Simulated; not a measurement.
# BiBr3: the cost of one run

Computed with an electronic-structure code (DFT PBE, scalar-relativistic, plane waves, PAW, unless a step's input says otherwise).

## Step 1: The structure to begin with

The structure is tetragonal, space group P4/mbm (No. 127). The conventional cell has a = 7.750 Å, b = 7.750 Å, c = 4.882 Å, α = 90.00°, β = 90.00°, γ = 90.00°. Bi (site symmetry mmm) has 12 Br at 3.43 to 3.92 Å as nearest neighbours. Br (site symmetry m2m) is surrounded by 4 Bi at 3.43 to 3.92 Å. Br (site symmetry 4/m) is surrounded by 8 Br at 3.68 Å and 4 Bi at 3.88 Å.

Coordinates:

```xyz
8
Lattice="7.7501 0.0000 0.0000 0.0000 7.7501 0.0000 0.0000 0.0000 4.8824" Properties=species:S:1:pos:R:3 pbc="T T T"
Bi    0.0000    3.8751    0.0000
Bi    3.8751    0.0000    0.0000
Br    1.7070    5.5821    2.4412
Br    6.0432    2.1681    2.4412
Br    2.1681    1.7070    2.4412
Br    5.5821    6.0432    2.4412
Br    3.8751    3.8751    0.0000
Br    0.0000    0.0000    0.0000
```

A structure generator made this guess: Ti3Ag type (P4/mmm) distorted into a subgroup (P4/mbm, No. 127). Its size is a rough estimate.

## Step 2: A first look at the guess

input.yaml reads:

```yaml
crystal:
  lattice:
    - [7.75014685, 0.0, 0.0]
    - [0.0, 7.75014685, 0.0]
    - [0.0, 0.0, 4.88243517]
  atoms:
    - { symbol: Bi, position: [0.0, 0.5, 0.0] }
    - { symbol: Bi, position: [0.5, 0.0, 0.0] }
    - { symbol: Br, position: [0.22025238, 0.72025238, 0.5] }
    - { symbol: Br, position: [0.77974762, 0.27974762, 0.5] }
    - { symbol: Br, position: [0.27974762, 0.22025238, 0.5] }
    - { symbol: Br, position: [0.72025238, 0.77974762, 0.5] }
    - { symbol: Br, position: [0.5, 0.5, 0.0] }
    - { symbol: Br, position: [0.0, 0.0, 0.0] }
basis:
  ecutwfc: 420
kpoints:
  mp_grid: { grid: [2, 2, 4] }
hamiltonian:
  xc: pbe
scf:
  occupations: { method: gaussian, width: 0.1 }
  lower_state_search: "off"
output:
  forces: true
  stress: true
  eigenvalues: true
```

The run is started by

```bash
$ dft run input.yaml --threads 1 --pin off --max-ram 2560MiB --backend cpu --events-out ev --progress --plain --runs-dir out
```

Q: Estimate wall time and peak memory on 1 thread of Arm Neoverse V2, shared host.

About 6.3 s, with a peak of 0.48 GiB.
